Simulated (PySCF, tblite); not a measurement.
**C5H13ClGeSi: geometry, infrared bands and NMR shifts**

Wanted: the infrared bands and NMR shifts of C5H13ClGeSi (`C=C(C)[Si@@H](Cl)[CH2][GeH2][CH3]`), by calculation.

Computed with tblite 0.8.0 and PySCF 2.14.0, with density-fitted response routines of our own, on a single molecule in the gas phase. Atoms are numbered from 0 throughout.

### 1 The starting structure

21 atoms, charge 0, multiplicity 1; geometry from: force field or distance geometry start.

Bonds of the start (Å): C0–C1 1.34, C1–C2 1.50, C1–Si3 1.86, Si3–Cl4 2.09, Si3–C5 1.86, C5–Ge6 1.95, Ge6–C7 1.95, C0–H8 1.09, C0–H9 1.09, C2–H10 1.11, C2–H11 1.12, C2–H12 1.10, Si3–H13 1.47, C5–H14 1.12, C5–H15 1.12, Ge6–H16 1.54, Ge6–H17 1.56, C7–H18 1.11, C7–H19 1.11, C7–H20 1.11.

### 2 Relaxing the molecule with GFN2-xTB

Job settings and geometry (Å):

```
{"job": {"kind": "relax", "xc": "GFN2-xTB", "basis": "xTB"}, "charge": 0, "multiplicity": 1}
C     -2.058900    -0.810000     1.115600
C     -1.803300    -0.651100    -0.195100
C     -1.944200    -1.817200    -1.124900
Si    -1.216600     0.994800    -0.830400
Cl    -2.653700     2.448800    -0.392900
C      0.392900     1.446400    -0.004700
Ge     1.750200     0.120100    -0.436100
C      3.431700     0.612500     0.424800
H     -1.949900     0.016900     1.811900
H     -2.408200    -1.764800     1.509600
H     -1.688600    -1.525700    -2.167600
H     -3.010300    -2.168700    -1.119700
H     -1.292900    -2.643600    -0.803500
H     -1.007000     0.918900    -2.279200
H      0.725400     2.448300    -0.368300
H      0.254800     1.490300     1.109800
H      1.946800     0.062000    -1.965200
H      1.291300    -1.275800     0.086300
H      3.749600     1.605100     0.056500
H      4.204300    -0.147500     0.183700
H      3.277800     0.657300     1.523800
```

Command:

```bash
> OMP_NUM_THREADS=1 python probes_run.py task.json out
```

This one command runs all jobs of the session in turn.

The log of the run:

```text
step      E/eV     max force
  0    -694.44864    1.432
  1    -694.56954    0.867
  2    -694.60891    0.638
  3    -694.62619    0.370
  4    -694.64230    0.235
  5    -694.64709    0.176
  6    -694.65309    0.217
  7    -694.65742    0.199
  8    -694.66242    0.182
  9    -694.66601    0.161
 10    -694.66835    0.089
 11    -694.66972    0.099
 12    -694.67083    0.088
 13    -694.67190    0.089
 14    -694.67287    0.064
 15    -694.67367    0.068
 16    -694.67439    0.079
 17    -694.67519    0.106
 18    -694.67609    0.098
 19    -694.67695    0.067
 20    -694.67769    0.058
 21    -694.67835    0.079
 22    -694.67893    0.085
 23    -694.67936    0.059
 24    -694.67964    0.033
 25    -694.67989    0.040
 26    -694.68019    0.061
 27    -694.68055    0.070
 28    -694.68087    0.050
 29    -694.68110    0.029
 30    -694.68125    0.026
 31    -694.68139    0.032
 32    -694.68151    0.030
 33    -694.68164    0.030
 34    -694.68182    0.042
 35    -694.68210    0.057
 36    -694.68245    0.053
 37    -694.68276    0.038
 38    -694.68299    0.040
 39    -694.68321    0.040
 40    -694.68350    0.054
 41    -694.68386    0.059
 42    -694.68417    0.041
 43    -694.68436    0.027
 44    -694.68449    0.035
 45    -694.68465    0.044
 46    -694.68485    0.038
 47    -694.68503    0.026
 48    -694.68515    0.023
 49    -694.68525    0.031
 50    -694.68535    0.034
 51    -694.68545    0.032
 52    -694.68555    0.026
 53    -694.68564    0.023
 54    -694.68574    0.031
 55    -694.68589    0.036
 56    -694.68607    0.035
 57    -694.68624    0.028
 58    -694.68635    0.026
 59    -694.68643    0.025
 60    -694.68650    0.024
 61    -694.68659    0.026
 62    -694.68670    0.024
 63    -694.68682    0.027
 64    -694.68696    0.033
 65    -694.68715    0.042
 66    -694.68739    0.043
 67    -694.68766    0.035
 68    -694.68791    0.038
 69    -694.68815    0.038
 70    -694.68843    0.039
 71    -694.68878    0.047
 72    -694.68915    0.051
 73    -694.68950    0.048
 74    -694.68987    0.042
 75    -694.69028    0.047
 76    -694.69070    0.073
 77    -694.69109    0.059
 78    -694.69161    0.047
 79    -694.69235    0.067
 80    -694.69290    0.081
 81    -694.69445    0.121
 82    -694.69756    0.145
 83    -694.70061    0.131
 84    -694.69245    0.500
 85    -694.69279    0.371
 86    -694.70437    0.178
 87    -694.70661    0.102
 88    -694.70794    0.096
 89    -694.71512    0.117
 90    -694.71748    0.115
 91    -694.71976    0.124
 92    -694.72276    0.122
 93    -694.72555    0.110
 94    -694.72766    0.120
 95    -694.72869    0.163
 96    -694.73082    0.099
 97    -694.73253    0.094
 98    -694.73472    0.135
 99    -694.73651    0.158
100    -694.73835    0.106
101    -694.73943    0.068
102    -694.74023    0.072
103    -694.74132    0.098
104    -694.74314    0.149
105    -694.74555    0.158
106    -694.74780    0.132
107    -694.74954    0.098
108    -694.75073    0.085
109    -694.75199    0.094
110    -694.75327    0.120
111    -694.75496    0.098
112    -694.75619    0.059
113    -694.75688    0.051
114    -694.75746    0.065
115    -694.75815    0.066
116    -694.75898    0.046
117    -694.75951    0.056
118    -694.76010    0.051
119    -694.76053    0.047
120    -694.76094    0.039
121    -694.76124    0.042
122    -694.76151    0.038
123    -694.76175    0.041
124    -694.76194    0.034
125    -694.76213    0.038
126    -694.76235    0.040
127    -694.76268    0.049
128    -694.76311    0.051
129    -694.76358    0.043
130    -694.76399    0.040
131    -694.76434    0.041
132    -694.76469    0.045
133    -694.76507    0.043
134    -694.76547    0.043
135    -694.76577    0.064
136    -694.76607    0.060
137    -694.76644    0.039
138    -694.76694    0.032
139    -694.76725    0.036
140    -694.76772    0.049
141    -694.76814    0.044
142    -694.76853    0.040
143    -694.76882    0.035
144    -694.76908    0.040
145    -694.76935    0.055
146    -694.76971    0.046
147    -694.77027    0.035
148    -694.77055    0.037
149    -694.77083    0.036
150    -694.77108    0.025
151    -694.77129    0.025
152    -694.77140    0.024
153    -694.77147    0.021
154    -694.77152    0.016
155    -694.77158    0.014
156    -694.77166    0.015
157    -694.77172    0.015
158    -694.77177    0.014
159    -694.77180    0.012
160    -694.77183    0.014
161    -694.77185    0.012
162    -694.77187    0.009
```

Relaxation path: (not every step is listed)

```tsv
step	energy from step 0 (eV)	largest force (eV/Å)
0	0.0000	1.4322
1	-0.1209	0.8670
2	-0.1603	0.6381
3	-0.1775	0.3702
4	-0.1937	0.2354
5	-0.1985	0.1759
6	-0.2045	0.2165
7	-0.2088	0.1991
8	-0.2138	0.1822
22	-0.2303	0.0848
36	-0.2338	0.0535
50	-0.2367	0.0342
64	-0.2383	0.0332
78	-0.2430	0.0471
92	-0.2741	0.1216
106	-0.2992	0.1323
120	-0.3123	0.0391
134	-0.3168	0.0435
148	-0.3219	0.0366
157	-0.3231	0.0151
158	-0.3231	0.0139
159	-0.3232	0.0124
160	-0.3232	0.0145
161	-0.3232	0.0119
162	-0.3232	0.0094
```

Distances of close pairs at the start and the end, largest changes first:

```tsv
bond	before (Å)	after (Å)	change (Å)
Si3–Cl4	2.091	2.032	-0.059
Ge6–H17	1.559	1.506	-0.054
Si3–C5	1.864	1.901	+0.036
Ge6–H16	1.543	1.509	-0.034
C2–H11	1.123	1.089	-0.034
C5–H15	1.124	1.091	-0.033
C1–Si3	1.859	1.892	+0.033
C5–Ge6	1.946	1.974	+0.028
```

The end geometry stands in the next job.

### 3 Infrared spectrum with GFN2-xTB

Job settings and geometry (Å):

```
{"job": {"kind": "ir", "xc": "GFN2-xTB", "basis": "xTB"}, "charge": 0, "multiplicity": 1}
C     -2.507000    -0.881554     1.062896
C     -1.918793    -0.665822    -0.106734
C     -1.627212    -1.789260    -1.054369
Si    -1.356569     1.054783    -0.657757
Cl    -2.597810     2.454201     0.135218
C      0.403039     1.443516    -0.052728
Ge     1.747575     0.036311    -0.381213
C      3.537949     0.633159     0.184328
H     -2.727676    -0.079038     1.746757
H     -2.803770    -1.869554     1.382324
H     -0.557759    -1.829227    -1.266200
H     -2.142952    -1.624542    -1.998803
H     -1.943122    -2.745337    -0.643363
H     -1.444677     1.169704    -2.117913
H      0.747788     2.362268    -0.528423
H      0.382248     1.642150     1.019609
H      1.760507    -0.334250    -1.843453
H      1.376670    -1.221628     0.358618
H      3.827751     1.537311    -0.345158
H      4.289800    -0.126941    -0.009124
H      3.545092     0.850693     1.249761
```

The log of the run:

```text
mode    cm-1     km/mol
  1      24.9      0.12
  2      43.9      1.59
  3      59.8      0.40
  4      86.3      0.32
  5     105.4      2.60
  6     123.2      1.97
  7     123.9      0.37
  8     146.2      2.87
  9     152.6      0.46
 10     179.3      1.74
 11     278.8      2.99
 12     381.6      9.79
 13     393.5      7.17
 14     397.5     21.77
 15     488.2     92.52
 16     552.9      9.72
 17     558.0     19.79
 18     588.4     99.49
 19     625.7    165.37
 20     631.1     39.30
 21     656.1    182.36
 22     674.0    140.46
 23     685.5      1.56
 24     724.4    168.40
 25     773.9    293.58
 26     807.5    144.44
 27     822.1     57.39
 28     857.3    164.15
 29     914.3     28.07
 30     965.2      9.47
 31    1010.5      4.50
 32    1013.4     15.17
 33    1039.0      1.08
 34    1116.6    128.83
 35    1218.6      3.41
 36    1332.3      5.24
 37    1394.9      5.58
 38    1420.7      3.13
 39    1428.7      0.30
 40    1461.1      0.10
 41    1463.9      0.40
 42    1473.8      5.95
 43    1482.6      2.61
 44    1681.0      4.95
 45    1925.9    272.07
 46    1989.1    481.38
 47    2205.7    251.78
 48    2957.3     30.41
 49    2966.7     18.22
 50    2984.6     28.88
 51    3011.0     29.38
 52    3014.3     22.99
 53    3016.9     21.14
 54    3021.9     22.72
 55    3031.9     29.79
 56    3071.2     44.90
 57    3111.7     38.38
```

The strongest bands and the atoms that carry them (share of the mass-weighted mode):

```tsv
cm⁻¹	km/mol	atoms
626	165.4	H13 69 %
656	182.4	H17 24 %, H13 14 %, Si3 12 %
724	168.4	C5 26 %, H15 16 %, H13 15 %, H14 15 %
774	293.6	C5 37 %, Si3 25 %
857	164.2	H17 49 %, H16 44 %
1926	272.1	H16 65 %, H17 34 %
1989	481.4	H17 65 %, H16 34 %
2206	251.8	H13 97 %
```

### 4 Shielding tensors: PBE0/pcSseg-1

Settings changed since step 3:

```diff
@@ -1,2 +1,2 @@
-{"job": {"kind": "ir", "xc": "GFN2-xTB", "basis": "xTB"}, "charge": 0, "multiplicity": 1}
+{"job": {"kind": "nmr", "xc": "PBE0", "basis": "pcSseg-1"}, "charge": 0, "multiplicity": 1}
 C     -2.507000    -0.881554     1.062896
```

Method: GIAO PBE0/pcSseg-1 NMR shielding, non-relativistic, gas phase.

The log of the run:

```text
coarse grid: 78184 points
cycle   1  E = -3023.9339974784  dE = -1.292e-01  |g| = 9.851e-01  |ddm| = 4.148e+00
cycle   2  E = -3023.8997067691  dE =  3.429e-02  |g| = 1.021e+00  |ddm| = 1.207e+00
cycle   3  E = -3024.0429840739  dE = -1.433e-01  |g| = 8.305e-02  |ddm| = 7.285e-01
cycle   4  E = -3024.0441355347  dE = -1.151e-03  |g| = 3.246e-02  |ddm| = 1.026e-01
cycle   5  E = -3024.0444011635  dE = -2.656e-04  |g| = 8.463e-03  |ddm| = 3.686e-02
cycle   6  E = -3024.0444170537  dE = -1.589e-05  |g| = 3.086e-03  |ddm| = 8.872e-03
cycle   7  E = -3024.0444191844  dE = -2.131e-06  |g| = 8.662e-04  |ddm| = 3.291e-03
final grid: 162592 points
cycle   8  E = -3024.0443821995  dE =  1.454e-07  |g| = 1.266e-03  |ddm| = 3.077e-03
cycle   9  E = -3024.0443814578  dE =  7.418e-07  |g| = 2.099e-03  |ddm| = 3.198e-03
cycle  10  E = -3024.0443826235  dE = -1.166e-06  |g| = 1.928e-04  |ddm| = 1.936e-03
cycle  11  E = -3024.0443826326  dE = -9.099e-09  |g| = 2.476e-05  |ddm| = 1.756e-04
cycle  12  E = -3024.0443826327  dE = -1.319e-10  |g| = 6.106e-06  |ddm| = 3.200e-05
converged SCF energy = -3024.0443826327

GIAO shielding tensors (ppm)
atom      isotropic    diamagn.    paramagn.     s11        s22        s33       span
  0 C       50.878     252.842    -201.964    -67.324     65.329    154.629    221.953
  1 C       34.458     265.038    -230.580    -80.590     13.223    170.741    251.331
  2 C      159.486     247.490     -88.003    147.144    147.823    183.493     36.349
  3 Si     349.468     880.095    -530.626    316.816    352.366    379.223     62.407
  4 Cl     952.568    1148.888    -196.320    894.427    948.794   1014.483    120.057
  5 C      182.633     259.527     -76.894    168.537    183.088    196.275     27.737
  6 Ge    1480.208    2759.181   -1278.972   1386.225   1483.368   1571.032    184.807
  7 C      191.055     250.135     -59.080    185.294    190.027    197.845     12.551
  8 H       25.826      32.148      -6.322     22.153     24.233     31.090      8.937
  9 H       25.473      30.967      -5.494     22.154     25.059     29.206      7.052
 10 H       29.757      32.419      -2.662     24.100     30.600     34.571     10.472
 11 H       29.661      28.580       1.081     25.865     27.866     35.253      9.388
 12 H       29.741      30.274      -0.533     26.250     27.648     35.325      9.075
 13 H       26.439      29.619      -3.179     22.624     25.564     31.130      8.506
 14 H       31.266      32.111      -0.845     24.899     30.838     38.060     13.161
 15 H       31.468      34.658      -3.190     25.624     31.130     37.650     12.026
 16 H       27.751      31.655      -3.903     20.659     24.090     38.505     17.845
 17 H       27.893      32.967      -5.073     20.156     25.067     38.457     18.301
 18 H       31.421      28.972       2.449     25.994     28.858     39.411     13.417
 19 H       31.373      28.400       2.973     25.687     27.765     40.667     14.980
 20 H       31.377      30.376       1.001     25.958     29.015     39.159     13.201
```

Wall time 2.8 min (1 thread of Intel Xeon at 2.50GHz, shared host); peak memory 1.2 GiB.

The references, computed at this level on geometries of the same kind, shield at (ppm): 1H TMS 31.72, 13C TMS 186.9, 29Si TMS 349.2, 73Ge GeMe4 1331, 35Cl HCl 950. Their shielding less the atom's gives the shift. The references are single molecules in the gas phase. Atoms listed in one row are averaged.

```tsv
atoms	environment	σ (ppm)	δ (ppm)
C1	fully substituted alkene carbon	34.5	152.5
C0	terminal =CH2 carbon	50.9	136.0
C2	allylic methyl carbon	159.5	27.4
C5	sp3 CH2 bonded to Ge and Si	182.6	4.3
C7	methyl carbon bonded to Ge	191.1	-4.1
H9	hydrogen on a terminal =CH2 carbon	25.47	6.24
H8	hydrogen on a terminal =CH2 carbon	25.83	5.89
H13	hydrogen on a silicon bonded to 2 C, Cl	26.44	5.28
H16	hydrogen on a germanium bonded to 2 C	27.75	3.97
H17	hydrogen on a germanium bonded to 2 C	27.89	3.82
H10, H11, H12	hydrogen on an allylic methyl carbon	29.72	2.00
H14	hydrogen on an sp3 CH2 bonded to Ge and Si	31.27	0.45
H18, H19, H20	hydrogen on a methyl carbon bonded to Ge	31.39	0.33
H15	hydrogen on an sp3 CH2 bonded to Ge and Si	31.47	0.25
Si3	silicon bonded to 2 C, Cl, H	349.5	-0.3
Cl4	chlorine bonded to Si	953	-3
Ge6	germanium bonded to 2 C, 2 H	1480	-149
```

Charges from the same density, by scheme (e):

```tsv
atoms	Mulliken	IAO	Hirshfeld	ESP fit
C0	-0.08	-0.30	-0.10	-0.53
C1	-0.62	-0.26	-0.08	0.17
C2	-0.19	-0.41	-0.12	-0.40
Si3	0.92	0.93	0.36	0.23
Cl4	-0.34	-0.32	-0.13	-0.19
C5	-0.80	-0.80	-0.25	-0.51
Ge6	0.34	0.64	0.34	0.65
C7	-0.54	-0.67	-0.20	-0.81
```

Mayer bond orders: C0–C1 1.98, C1–C2 1.04, C1–Si3 0.84, Si3–Cl4 0.97, Si3–C5 0.91, C5–Ge6 0.94, Ge6–C7 1.02.

### 5 Outcome

| quantity | value |
| --- | --- |
| strongest single infrared mode (GFN2-xTB) | 1989 cm⁻¹, 481 km/mol |
| zero-point energy (GFN2-xTB) | 98.2 kcal/mol |
| 13C shifts against TMS (PBE0/pcSseg-1) | 152.5, 136.0, 27.4, 4.3, -4.1 ppm |
| 1H shifts against TMS (PBE0/pcSseg-1, means over atoms taken as alike) | 6.24, 5.89, 5.28, 3.97, 3.82, 2.00, 0.45, 0.33, 0.25 ppm |
| 29Si shifts against TMS (PBE0/pcSseg-1) | -0.3 ppm |
| 35Cl shifts against HCl (PBE0/pcSseg-1) | -3 ppm |
| 73Ge shifts against GeMe4 (PBE0/pcSseg-1) | -149 ppm |

Relaxing lowered the energy by 0.323 eV in 162 steps; the close pair that moved most is Si3–Cl4, from 2.091 to 2.032 Å. All 57 modes are real, so the xTB geometry is a minimum. The strongest single mode, at 1989 cm⁻¹, moves mainly H17 and H16. Unscaled tight-binding wavenumbers are off by several per cent, some by more. Its intensities can rank the bands wrongly. C1 (fully substituted alkene carbon) lies farthest downfield among carbon, at 152.5 ppm; as expected for a trigonal carbon in a double bond. At PBE0/pcSseg-1: The widest tensor belongs to C1: span 251 ppm, with a paramagnetic part of -231 ppm. Spin-orbit coupling is left out, which matters for shieldings and couplings at and beside the heavy atoms.
